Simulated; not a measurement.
# BPd2: the cost of one run

Program: an electronic-structure code. Level of theory: DFT PBE, scalar-relativistic, plane waves, PAW. These are calculated values, not measurements.

**1. Starting point**

Symmetry: I4_1/amd, No. 141, tetragonal system. The conventional cell has a = 6.142 Å, b = 6.142 Å, c = 4.317 Å, α = 90.00°, β = 90.00°, γ = 90.00°. B (site symmetry -4m2) has 4 Pd at 1.63 Å in its first shell of neighbours. Around Pd (site symmetry 2/m) lie 2 B at 1.63 Å.

As a file:

```cif
data_structure
_symmetry_space_group_name_H-M 'P 1'
_symmetry_Int_Tables_number 1
_cell_length_a 4.8497
_cell_length_b 4.8497
_cell_length_c 4.8497
_cell_angle_alpha 101.428
_cell_angle_beta 101.428
_cell_angle_gamma 127.138
_cell_volume 81.43
loop_
_atom_site_label
_atom_site_type_symbol
_atom_site_fract_x
_atom_site_fract_y
_atom_site_fract_z
_atom_site_occupancy
B1 B 0.75000 0.25000 0.50000 1
B2 B 0.00000 0.00000 0.00000 1
Pd1 Pd 0.37500 0.12500 0.25000 1
Pd2 Pd 0.87500 0.12500 0.75000 1
Pd3 Pd 0.87500 0.12500 0.25000 1
Pd4 Pd 0.87500 0.62500 0.75000 1
```

A structure generator made this guess: random cell by space group and Wyckoff sites (I4_1/amd, No. 141). Its size is a rough estimate.

**2. Probe: one point on a coarse mesh**

input.yaml

```yaml
crystal:
  lattice:
    - [-3.07081359, 3.07081359, 2.15871664]
    - [3.07081359, -3.07081359, 2.15871664]
    - [3.07081359, 3.07081359, -2.15871664]
  atoms:
    - { symbol: B, position: [0.75, 0.25, 0.5] }
    - { symbol: B, position: [0.0, 0.0, 0.0] }
    - { symbol: Pd, position: [0.375, 0.125, 0.25] }
    - { symbol: Pd, position: [0.875, 0.125, 0.75] }
    - { symbol: Pd, position: [0.875, 0.125, 0.25] }
    - { symbol: Pd, position: [0.875, 0.625, 0.75] }
basis:
  ecutwfc: 420
kpoints:
  mp_grid: { grid: [6, 6, 6] }
hamiltonian:
  xc: pbe
scf:
  occupations: { method: gaussian, width: 0.1 }
  lower_state_search: "off"
output:
  forces: true
  stress: true
  eigenvalues: true
```

Command:

```console
dft run input.yaml --threads 1 --pin off --max-ram 2560MiB --backend cpu --events-out ev --progress --plain --runs-dir out
```

**Question.** How long does this run take on 1 thread of Arm Neoverse N1, shared host, and how much memory does it need?

About 12 s, with a peak of 0.38 GiB.
